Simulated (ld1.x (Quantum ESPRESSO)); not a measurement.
# Bk: generating and testing a TM semilocal potential

Task: generate the file, and judge it by its errors in other configurations, its logarithmic derivatives, its ghosts and its cutoff.

Method: ld1.x (Quantum ESPRESSO) 7.5, PBEsol, scalar-relativistic.

**1. Starting point**

Typed settings, in words:

* element: berkelium (Bk, Z = 97)
* type: norm-conserving Troullier–Martins (semilocal form)
* frozen core: [Xe] 4f14 5d10 5f8
* valence charge: 11
* reference configuration: 6s2 6p6 6d1 7s0 7p0 (charge +2)
* partial waves: 6s (bound): rc 1.25 bohr; 6d (bound): rc 2.15 bohr; 6p (bound): rc 2.65 bohr
* local potential: the p channel
* core correction: a·sin(br)/r model core, default radius (core density twice the valence density)

**2. The generation run**

The input, Bk.in:

```
 &input
   title='Bk', zed=97., rel=1, dft='PBESOL', iswitch=3,
   config='[Rn] 5f8 6d1 7s0 7p0',
   nld=3, rlderiv=2.90, eminld=-7.0, emaxld=5.0, deld=0.02
 /
 &inputp
   pseudotype=1, tm=.true., lloc=1,
   nlcc=.true.,
   file_pseudopw='Bk.pp', file_wfcaegen='ae.wfc', file_wfcncgen='nc.wfc'
 /
3
6S  1  0   2.00   0.00  1.25  1.25  0.0
6D  3  2   1.00   0.00  2.15  2.15  0.0
6P  2  1   6.00   0.00  2.65  2.65  0.0
 &test
   configts(1)='6s2 6p6 6d1 7s0 7p0'
 /
```

Command:

```sh
$ ld1.x < Bk.in > Bk.out
```

Output in Bk.out (without the banner and most projector matrices):

```text
     Program LD1 v.7.5
     --------------------------- All-electron run ----------------------------

     Bk
     scalar relativistic calculation

     atomic number is 97.00
     dft =PBESOL   lsd =0 sic =0 latt =0  beta=0.20 tr2=1.0E-14
     Exchange-correlation= PBESOL
                           (   1   4  10   8   0   0   0)
     mesh =1295 r(mesh) =  99.51307 a.u. xmin = -7.00 dx = 0.01250
     1 Ry =  13.60569312 eV, c = 137.03599908

     n l     nl                  e(Ry)          e(Ha)          e(eV)
     1 0     1S 1( 2.00)     -9727.4859     -4863.7429   -132349.1877
     2 0     2S 1( 2.00)     -1857.6706      -928.8353    -25274.8962
     2 1     2P 1( 6.00)     -1510.7829      -755.3914    -20555.2479
     3 0     3S 1( 2.00)      -477.9035      -238.9518     -6502.2090
     3 1     3P 1( 6.00)      -382.9172      -191.4586     -5209.8545
     4 0     4S 1( 2.00)      -126.4575       -63.2287     -1720.5419
     4 1     4P 1( 6.00)       -95.5326       -47.7663     -1299.7878
     3 2     3D 1(10.00)      -307.7227      -153.8613     -4186.7806
     5 0     5S 1( 2.00)       -29.7702       -14.8851      -405.0439
     5 1     5P 1( 6.00)       -19.9552        -9.9776      -271.5044
     4 2     4D 1(10.00)       -66.9277       -33.4639      -910.5981
     6 0     6S 1( 2.00)        -5.3100        -2.6550       -72.2466
     5 2     5D 1(10.00)       -10.3174        -5.1587      -140.3754
     4 3     4F 1(14.00)       -37.4457       -18.7229      -509.4747
     6 1     6P 1( 6.00)        -2.9848        -1.4924       -40.6109
     5 3     5F 1( 8.00)        -1.5897        -0.7948       -21.6288
     6 2     6D 1( 1.00)        -1.0680        -0.5340       -14.5314
     7 0     7S 1( 0.00)        -1.1773        -0.5887       -16.0182
     7 1     7P 1( 0.00)        -0.7668        -0.3834       -10.4331

     final scf error:  6.1E-15 reached in  29 iterations

     Etot =  -64137.943378 Ry,  -32068.971689 Ha, -872641.175146 eV

     Ekin =   77465.519591 Ry,   38732.759796 Ha, 1053972.087175 eV
     Encl = -164132.605145 Ry,  -82066.302572 Ha,-2233137.857078 eV
     Eh   =   23553.320120 Ry,   11776.660060 Ha,  320459.245574 eV
     Exc  =   -1024.177945 Ry,    -512.088972 Ha,  -13934.650817 eV

     normalization and overlap integrals

     s(1S/1S) =  1.000000  <r> =   0.0126  <r2> =    0.0002  r(max) =   0.0074
     s(2S/2S) =  1.000000  <r> =   0.0528  <r2> =    0.0033  r(max) =   0.0445
     s(2P/2P) =  1.000000  <r> =   0.0500  <r2> =    0.0031  r(max) =   0.0388
     s(3S/3S) =  1.000000  <r> =   0.1363  <r2> =    0.0213  r(max) =   0.1256
     s(3P/3P) =  1.000000  <r> =   0.1420  <r2> =    0.0234  r(max) =   0.1304
     s(4S/4S) =  1.000000  <r> =   0.2936  <r2> =    0.0973  r(max) =   0.2795
     s(4P/4P) =  1.000000  <r> =   0.3189  <r2> =    0.1154  r(max) =   0.3013
     s(3D/3D) =  1.000000  <r> =   0.1295  <r2> =    0.0196  r(max) =   0.1068
     s(5S/5S) =  1.000000  <r> =   0.6003  <r2> =    0.4027  r(max) =   0.5699
     s(5P/5P) =  1.000000  <r> =   0.6791  <r2> =    0.5175  r(max) =   0.6378
     s(4D/4D) =  1.000000  <r> =   0.3299  <r2> =    0.1251  r(max) =   0.3051
     s(6S/6S) =  1.000000  <r> =   1.3149  <r2> =    1.9313  r(max) =   1.2066
     s(5D/5D) =  1.000000  <r> =   0.7876  <r2> =    0.7041  r(max) =   0.7138
     s(4F/4F) =  1.000000  <r> =   0.3215  <r2> =    0.1203  r(max) =   0.2626
     s(6P/6P) =  1.000000  <r> =   1.6417  <r2> =    3.0301  r(max) =   1.4554
     s(5F/5F) =  1.000000  <r> =   1.1743  <r2> =    1.6830  r(max) =   0.8939
     s(6D/6D) =  1.000000  <r> =   2.5654  <r2> =    7.5834  r(max) =   2.0913
     s(7S/7S) =  1.000000  <r> =   3.2572  <r2> =   11.8317  r(max) =   2.9308
     s(7P/7P) =  1.000000  <r> =   4.2783  <r2> =   20.3990  r(max) =   3.8585

     ------------------------ End of All-electron run ------------------------

     --------------------- Generating NC pseudopotential ---------------------

      Generating local pot.: lloc=1, matching radius rcloc =   2.6500

      Computing core charge for nlcc:

       r > 1.18 : true rho core
       r < 1.18 : rho core = a sin(br)/r    a=  19.77  b=   2.23

      Integrated core pseudo-charge :  15.36

      Wfc   6S  rcut= 1.253  Using Troullier-Martins method

      Wfc   6D  rcut= 2.171  Using Troullier-Martins method

     ------------------- End of pseudopotential generation -------------------

     [... the all-electron block is printed once more ...]


     Computing logarithmic derivative in   2.91264

       Warning: n=3, l=1 expected 1 nodes, found 0
       Setting wfc to zero for this iteration
       (This warning will only be printed once per wavefunction)

     Computing logarithmic derivative in   2.91264
     Computing the partial wave expansion
     R is outside the sphere for l=    0 j= 0.00
       no projector for channel:   1
     R is outside the sphere for l=    2 j= 0.00

     ---------------------- Testing the pseudopotential ----------------------

     Bk
     scalar relativistic calculation

     atomic number is 97.00   valence charge is 11.00
     dft =PBESOL   lsd =0 sic =0 latt =0  beta=0.20 tr2=1.0E-14
     mesh =1295 r(mesh) =  99.51307 xmin = -7.00 dx = 0.01250

     n l     nl             e AE (Ry)        e PS (Ry)    De AE-PS (Ry)
     1 0     6S   1( 2.00)       -5.31002       -5.31009        0.00006
     2 1     6P   1( 6.00)       -2.98484       -2.98484        0.00000
     3 2     6D   1( 1.00)       -1.06804       -1.06804       -0.00000
     2 0     7S   1( 0.00)       -1.17731       -1.18716        0.00985  !
     3 1     7P   1( 0.00)       -0.76682       -0.76682        0.00000

     eps = 7.5E-15  iter = 22

     Etot =  -64137.943378 Ry,  -32068.971689 Ha, -872641.175146 eV
     Etotps =   -98.460761 Ry,     -49.230380 Ha,   -1339.626896 eV

     Ekin =      18.623131 Ry,       9.311565 Ha,     253.380603 eV
     Encl =    -120.095157 Ry,     -60.047579 Ha,   -1633.977854 eV
     Ehrt =      44.251104 Ry,      22.125552 Ha,     602.066938 eV
     Ecxc =     -38.655012 Ry,     -19.327506 Ha,    -525.928228 eV
     (Ecc =     -25.846562 Ry,     -12.923281 Ha,    -351.660397 eV)
     Epseu=      -2.584826 Ry,      -1.292413 Ha,     -35.168356 eV

     ---------------------- End of pseudopotential test ----------------------
```

It took 2.1 s on 1 thread, shared host. This counts the later configuration tests of the new file too.

Partial waves on a coarse radial grid (AE all-electron, PS pseudo):

| r (bohr) | 6d AE | 6d PS |
| --- | --- | --- |
| 0.132 | -0.0393 | 0.0008 |
| 0.265 | 0.1945 | 0.0062 |
| 0.398 | -0.0407 | 0.0204 |
| 0.530 | -0.2627 | 0.0466 |
| 0.663 | -0.3010 | 0.0872 |
| 0.795 | -0.2006 | 0.1421 |
| 0.928 | -0.0375 | 0.2110 |
| 1.060 | 0.1340 | 0.2895 |
| 1.193 | 0.2901 | 0.3738 |
| 1.325 | 0.4181 | 0.4565 |
| 1.458 | 0.5184 | 0.5325 |
| 1.590 | 0.5916 | 0.5953 |
| 1.723 | 0.6421 | 0.6426 |
| 1.855 | 0.6732 | 0.6732 |
| 1.988 | 0.6889 | 0.6889 |
| 2.120 | 0.6919 | 0.6919 |
| 2.252 | 0.6851 | 0.6851 |
| 2.385 | 0.6706 | 0.6706 |
| 2.518 | 0.6504 | 0.6504 |
| 2.650 | 0.6262 | 0.6262 |
| 2.782 | 0.5991 | 0.5991 |
| 2.915 | 0.5699 | 0.5699 |
| 3.048 | 0.5395 | 0.5395 |
| 3.180 | 0.5090 | 0.5090 |
| 3.312 | 0.4785 | 0.4785 |
| 3.445 | 0.4482 | 0.4482 |

**3. Transferability test**

The input, Bk.test.in:

```
 &input
   title='Bk', zed=97., rel=1, dft='PBESOL', iswitch=2,
   config='[Rn] 5f8 6d1 7s0 7p0'
 /
 &test
   file_pseudo='Bk.pp', nconf=8,
   configts(1)='6s2 6p6 6d1 7s0 7p0',
   configts(2)='6s2 6p6 6d1 7s2 7p0',
   configts(3)='6s2 6p6 6d1 7s1 7p0',
   configts(4)='6s2 6p6 6d0 7s0 7p0',
   configts(5)='6s2 6p6 6d1 7s0 7p2',
   configts(6)='6s2 6p6 6d0 7s2 7p1',
   configts(7)='6s2 6p6 6d0 7s2 7p0',
   configts(8)='6s2 6p6 6d2 7s0 7p0'
 /
```

Command:

```sh
$ ld1.x < Bk.test.in > Bk.test.out
```

Bk.test.out, the pseudopotential blocks, each with the warnings that came before it:

```text
     Warning: n=3, l=1 expected 1 nodes, found 0
     ---------------------- Testing the pseudopotential ----------------------

     Bk
     scalar relativistic calculation

     atomic number is 97.00   valence charge is 11.00
     dft =PBESOL   lsd =0 sic =0 latt =0  beta=0.20 tr2=1.0E-14
     mesh =1295 r(mesh) =  99.51307 xmin = -7.00 dx = 0.01250

     n l     nl             e AE (Ry)        e PS (Ry)    De AE-PS (Ry)
     1 0     6S   1( 2.00)       -5.31002       -5.31009        0.00006
     2 1     6P   1( 6.00)       -2.98484       -2.98484        0.00000
     3 2     6D   1( 1.00)       -1.06804       -1.06804       -0.00000
     2 0     7S   1( 0.00)       -1.17731       -1.18717        0.00985  !
     3 1     7P   1( 0.00)       -0.76682       -0.76682        0.00000

     eps = 5.9E-15  iter = 21

     Etot =  -64137.943378 Ry,  -32068.971689 Ha, -872641.175146 eV
     Etotps =   -98.460761 Ry,     -49.230380 Ha,   -1339.626899 eV

     Ekin =      18.406471 Ry,       9.203235 Ha,     250.432794 eV
     Encl =    -120.095157 Ry,     -60.047578 Ha,   -1633.977850 eV
     Ehrt =      44.251104 Ry,      22.125552 Ha,     602.066936 eV
     Ecxc =     -38.655012 Ry,     -19.327506 Ha,    -525.928228 eV
     (Ecc =     -25.846562 Ry,     -12.923281 Ha,    -351.660397 eV)
     Epseu=      -2.368167 Ry,      -1.184083 Ha,     -32.220551 eV

     ---------------------- End of pseudopotential test ----------------------

     ---------------------- Testing the pseudopotential ----------------------

     Bk
     [...]
     n l     nl             e AE (Ry)        e PS (Ry)    De AE-PS (Ry)
     1 0     6S   1( 2.00)       -4.27322       -4.24783       -0.02539  !
     2 1     6P   1( 6.00)       -1.95265       -1.93323       -0.01942  !
     3 2     6D   1( 1.00)       -0.14212       -0.13520       -0.00692  !
     2 0     7S   1( 2.00)       -0.34084       -0.34208        0.00124
     3 1     7P   1( 0.00)       -0.07908       -0.07908        0.00000

     eps = 4.1E-15  iter = 20

     Etot =  -64139.433977 Ry,  -32069.716989 Ha, -872661.455775 eV
     Etotps =   -99.960123 Ry,     -49.980062 Ha,   -1360.026760 eV
     dEtot_ae =      -1.490599 Ry
     dEtot_ps =      -1.499362 Ry,   Delta E=       0.008763 Ry

     [...]
     ---------------------- End of pseudopotential test ----------------------

     ---------------------- Testing the pseudopotential ----------------------

     Bk
     [...]
     n l     nl             e AE (Ry)        e PS (Ry)    De AE-PS (Ry)
     1 0     6S   1( 2.00)       -4.75323       -4.73578       -0.01745  !
     2 1     6P   1( 6.00)       -2.43202       -2.41838       -0.01364  !
     3 2     6D   1( 1.00)       -0.57464       -0.56835       -0.00629  !
     2 0     7S   1( 1.00)       -0.73945       -0.74260        0.00315
     3 1     7P   1( 0.00)       -0.40155       -0.40155        0.00000

     eps = 5.6E-15  iter = 15

     Etot =  -64138.898302 Ry,  -32069.449151 Ha, -872654.167545 eV
     Etotps =   -99.422277 Ry,     -49.711138 Ha,   -1352.708989 eV
     dEtot_ae =      -0.954924 Ry
     dEtot_ps =      -0.961516 Ry,   Delta E=       0.006592 Ry

     [...]
     ---------------------- End of pseudopotential test ----------------------

     ---------------------- Testing the pseudopotential ----------------------

     Bk
     [...]
     n l     nl             e AE (Ry)        e PS (Ry)    De AE-PS (Ry)
     1 0     6S   1( 2.00)       -6.06648       -6.09484        0.02836  !
     2 1     6P   1( 6.00)       -3.72047       -3.74333        0.02287  !
     3 2     6D   1( 0.00)       -1.70583       -1.71998        0.01415  !
     2 0     7S   1( 0.00)       -1.72338       -1.74672        0.02334  !
     3 1     7P   1( 0.00)       -1.21898       -0.36569       -0.85328  !

     eps = 4.3E-15  iter =  9

     Etot =  -64136.562749 Ry,  -32068.281375 Ha, -872622.390731 eV
     Etotps =   -97.073243 Ry,     -48.536622 Ha,   -1320.748757 eV
     dEtot_ae =       1.380629 Ry
     dEtot_ps =       1.387518 Ry,   Delta E=      -0.006889 Ry

     [...]
     ---------------------- End of pseudopotential test ----------------------

     BEWARE! Errors in PS-KS equations
     ---------------------- Testing the pseudopotential ----------------------

     Bk
     [...]
     n l     nl             e AE (Ry)        e PS (Ry)    De AE-PS (Ry)
     1 0     6S   1( 2.00)       -4.50552       -5.70786        1.20234  !
     2 1     6P   1( 6.00)       -2.18155       -3.36057        1.17902  !
     3 2     6D   1( 1.00)       -0.31078       -0.56234        0.25156  !
     2 0     7S   1( 0.00)       -0.47385       -0.32253       -0.15132  !
     3 1     7P   1( 2.00)       -0.17665       -0.05300       -0.12366  !

     eps = 7.5E-15  iter = 26

     Etot =  -64138.874693 Ry,  -32069.437347 Ha, -872653.846333 eV
     Etotps =   -97.853812 Ry,     -48.926906 Ha,   -1331.368938 eV
     dEtot_ae =      -0.931315 Ry
     dEtot_ps =       0.606949 Ry,   Delta E=      -1.538264 Ry

     [...]
     ---------------------- End of pseudopotential test ----------------------

     BEWARE! Errors in PS-KS equations
     Warning: n=2, l=0 expected 1 nodes, found 0
     ---------------------- Testing the pseudopotential ----------------------

     Bk
     [...]
     n l     nl             e AE (Ry)        e PS (Ry)    De AE-PS (Ry)
     1 0     6S   1( 2.00)       -4.47525       -6.09484        1.61959  !
     2 1     6P   1( 6.00)       -2.14549       -3.74333        1.59785  !
     3 2     6D   1( 0.00)       -0.27369       -0.27850        0.00481
     2 0     7S   1( 2.00)       -0.44168       -0.00375       -0.43793  !
     3 1     7P   1( 1.00)       -0.14267       -0.04280       -0.09987  !

     eps = 1.2E-15  iter = 36

     Etot =  -64139.338134 Ry,  -32069.669067 Ha, -872660.151765 eV
     Etotps =   -97.123535 Ry,     -48.561767 Ha,   -1321.433006 eV
     dEtot_ae =      -1.394756 Ry
     dEtot_ps =       1.337226 Ry,   Delta E=      -2.731982 Ry

     [...]
     ---------------------- End of pseudopotential test ----------------------

     ---------------------- Testing the pseudopotential ----------------------

     Bk
     [...]
     n l     nl             e AE (Ry)        e PS (Ry)    De AE-PS (Ry)
     1 0     6S   1( 2.00)       -4.85725       -4.84111       -0.01615  !
     2 1     6P   1( 6.00)       -2.52717       -2.51420       -0.01297  !
     3 2     6D   1( 0.00)       -0.63781       -0.63157       -0.00624  !
     2 0     7S   1( 2.00)       -0.78641       -0.78920        0.00279
     3 1     7P   1( 0.00)       -0.43054       -0.43054        0.00000

     eps = 9.8E-15  iter = 24

     Etot =  -64139.054998 Ry,  -32069.527499 Ha, -872656.299507 eV
     Etotps =   -99.588494 Ry,     -49.794247 Ha,   -1354.970489 eV
     dEtot_ae =      -1.111620 Ry
     dEtot_ps =      -1.127733 Ry,   Delta E=       0.016113 Ry

     [...]
     ---------------------- End of pseudopotential test ----------------------

     ---------------------- Testing the pseudopotential ----------------------

     Bk
     [...]
     n l     nl             e AE (Ry)        e PS (Ry)    De AE-PS (Ry)
     1 0     6S   1( 2.00)       -4.65954       -4.64241       -0.01713  !
     2 1     6P   1( 6.00)       -2.34581       -2.33301       -0.01280  !
     3 2     6D   1( 2.00)       -0.51723       -0.51197       -0.00526  !
     2 0     7S   1( 0.00)       -0.69538       -0.69965        0.00427
     3 1     7P   1( 0.00)       -0.37440       -0.37440        0.00000

     eps = 2.0E-15  iter = 17

     Etot =  -64138.726858 Ry,  -32069.363429 Ha, -872651.834932 eV
     Etotps =   -99.241065 Ry,     -49.620532 Ha,   -1350.243469 eV
     dEtot_ae =      -0.783480 Ry
     dEtot_ps =      -0.780304 Ry,   Delta E=      -0.003176 Ry

     [...]
     ---------------------- End of pseudopotential test ----------------------
```

2 tests gave no usable energy difference (6s2 6p6 6d1 7s0 7p2; 6s2 6p6 6d0 7s2 7p1).

Energies count from the reference configuration 6s2 6p6 6d1 7s0 7p0; the error is all-electron less pseudo.

```csv
valence configuration,charge,ΔE all-electron (eV),error AE − PS (meV)
6s2 6p6 6d1 7s2 7p0,0,-20.281,+119
6s2 6p6 6d1 7s1 7p0,+1,-12.992,+90
6s2 6p6 6d0 7s0 7p0,+3,18.784,-94
6s2 6p6 6d0 7s2 7p0,+1,-15.124,+219
6s2 6p6 6d2 7s0 7p0,+1,-10.660,-43
```

**4. Logarithmic derivatives**

Taken from the files of the generation run. The phase is arctan(r·u′/u) with u = r·R, unwrapped, with energies in Ry. A pole is an energy at which the radial function vanishes at the test radius. The pseudo phase is shifted by a multiple of π to meet the all-electron one at the reference energy. Levels narrower than the energy grid can be missing from the poles. The last column is the largest difference on the grid between −1 and +1 Ry.

| channel | radius (bohr) | reference (Ry) | poles AE | poles PS | window around the reference with phases within 0.05 rad (Ry) | largest difference near zero (rad) |
| --- | --- | --- | --- | --- | --- | --- |
| s | 2.91 | -5.31 | -5.27, 1.30 | -5.27, 1.17 | below -1.3 | 0.048 |
| p | 2.91 | -2.98 | -2.79, 3.30 | -2.80, 2.19 | below -1.1 | 0.796 |
| d | 2.91 | -1.07 | -0.16 | -0.17 | below 1.9 | 0.005 |

Phases (rad) along the scan:

| E (Ry) | p AE | p PS | d AE | d PS |
| --- | --- | --- | --- | --- |
| -7.00 | 1.419 | 1.419 | 1.428 | 1.428 |
| -6.48 | 1.410 | 1.410 | 1.421 | 1.421 |
| -5.96 | 1.400 | 1.399 | 1.412 | 1.412 |
| -5.44 | 1.386 | 1.385 | 1.402 | 1.402 |
| -4.92 | 1.367 | 1.366 | 1.390 | 1.390 |
| -4.40 | 1.339 | 1.337 | 1.375 | 1.375 |
| -3.88 | 1.284 | 1.281 | 1.355 | 1.355 |
| -3.36 | 1.046 | 1.039 | 1.327 | 1.327 |
| -2.84 | -1.535 | -1.536 | 1.285 | 1.284 |
| -2.32 | -1.728 | -1.734 | 1.207 | 1.206 |
| -1.80 | -1.808 | -1.822 | 1.008 | 1.007 |
| -1.28 | -1.894 | -1.928 | -0.060 | -0.061 |
| -0.76 | -2.038 | -2.143 | -1.315 | -1.315 |
| -0.24 | -2.387 | -2.867 | -1.551 | -1.552 |
| 0.28 | -3.393 | -4.079 | -1.657 | -1.659 |
| 0.80 | -4.194 | -4.458 | -1.740 | -1.746 |
| 1.32 | -4.456 | -4.598 | -1.843 | -1.856 |
| 1.84 | -4.571 | -4.675 | -2.031 | -2.076 |
| 2.36 | -4.637 | -4.729 | -2.598 | -2.830 |
| 2.88 | -4.683 | -4.776 | -3.862 | -4.053 |
| 3.40 | -4.719 | -4.826 | -4.347 | -4.415 |
| 3.92 | -4.750 | -4.893 | -4.509 | -4.548 |
| 4.44 | -4.781 | -5.010 | -4.589 | -4.618 |
| 4.96 | -4.815 | -5.333 | -4.639 | -4.664 |

**5. Cutoff and ghost test in a Bessel basis**

A separate test, outside the generator: the pseudo-atom's Hamiltonian at the reference potential is diagonalised in spherical Bessel functions j_l(qr) that vanish at 20 bohr, with q² up to the cutoff.

All-electron valence levels (Ry): 6s -5.3100, 7s -1.1773, 6d -1.0680, 6p -2.9848, 7p -0.7668. The lowest levels of each channel (Ry) by cutoff; the last column sums, over occupied levels, occupation times the distance from the level at 400 Ry. A positive value at high cutoff is not a bound level.

| cutoff (Ry) | s #1 | s #2 | d #1 | p #1 | p #2 | Σ f·Δε (mRy) |
| --- | --- | --- | --- | --- | --- | --- |
| 8 | -4.4218 | -1.0235 | -1.0474 | -2.9449 | -0.7699 | 2036.5 |
| 12 | -4.7926 | -1.0801 | -1.0663 | -2.9833 | -0.7939 | 1046.2 |
| 21 | -5.2122 | -1.1651 | -1.0674 | -2.9846 | -0.7968 | 198.2 |
| 30 | -5.2469 | -1.1777 | -1.0680 | -2.9848 | -0.7970 | 126.4 |
| 40 | -5.2609 | -1.1789 | -1.0680 | -2.9848 | -0.7970 | 98.3 |
| 55 | -5.2979 | -1.1845 | -1.0680 | -2.9848 | -0.7970 | 24.5 |
| 70 | -5.3064 | -1.1866 | -1.0680 | -2.9848 | -0.7970 | 7.4 |
| 90 | -5.3071 | -1.1867 | -1.0680 | -2.9848 | -0.7970 | 6.0 |
| 120 | -5.3096 | -1.1871 | -1.0680 | -2.9848 | -0.7970 | 0.9 |
| 160 | -5.3099 | -1.1871 | -1.0680 | -2.9848 | -0.7970 | 0.4 |
| 400 | -5.3101 | -1.1872 | -1.0680 | -2.9848 | -0.7970 | 0.0 |

The sum stays within 10 mRy from 70 Ry and within 1 mRy from 120 Ry. The sum leaves out empty levels, which can need more. Ghost test: no level below the all-electron spectrum of its channel (s, d, p tested).

**6. Outcome**

| quantity | value |
| --- | --- |
| cutoffs for 10 and 1 mRy, occupied levels | 70 Ry and 120 Ry |
| bound ghosts | none found |
| largest test error (AE − PS) | +219 meV, for 6s2 6p6 6d0 7s2 7p0 (2 tests unsolved) |
| largest phase difference near zero energy, channels read | 0.796 rad |

**Reading.** The worst unpolarised test, 6s2 6p6 6d0 7s2 7p0, is off by 219 meV on 15.1 eV; by total energies transferability rates as poor. Of the tests 2 gave no usable energy difference, which is a warning in itself. The potential is of middling hardness: the looser tolerance needs 70 Ry. The slowest occupied level is 6s: taken alone it needs 120 Ry to come within 1 mRy, against 21 Ry for 6d. The Bessel-basis test finds no level below the valence levels. Near zero energy the largest phase difference among the channels read is 0.80 rad, in the p channel. All of this concerns the isolated atom, not yet a solid.
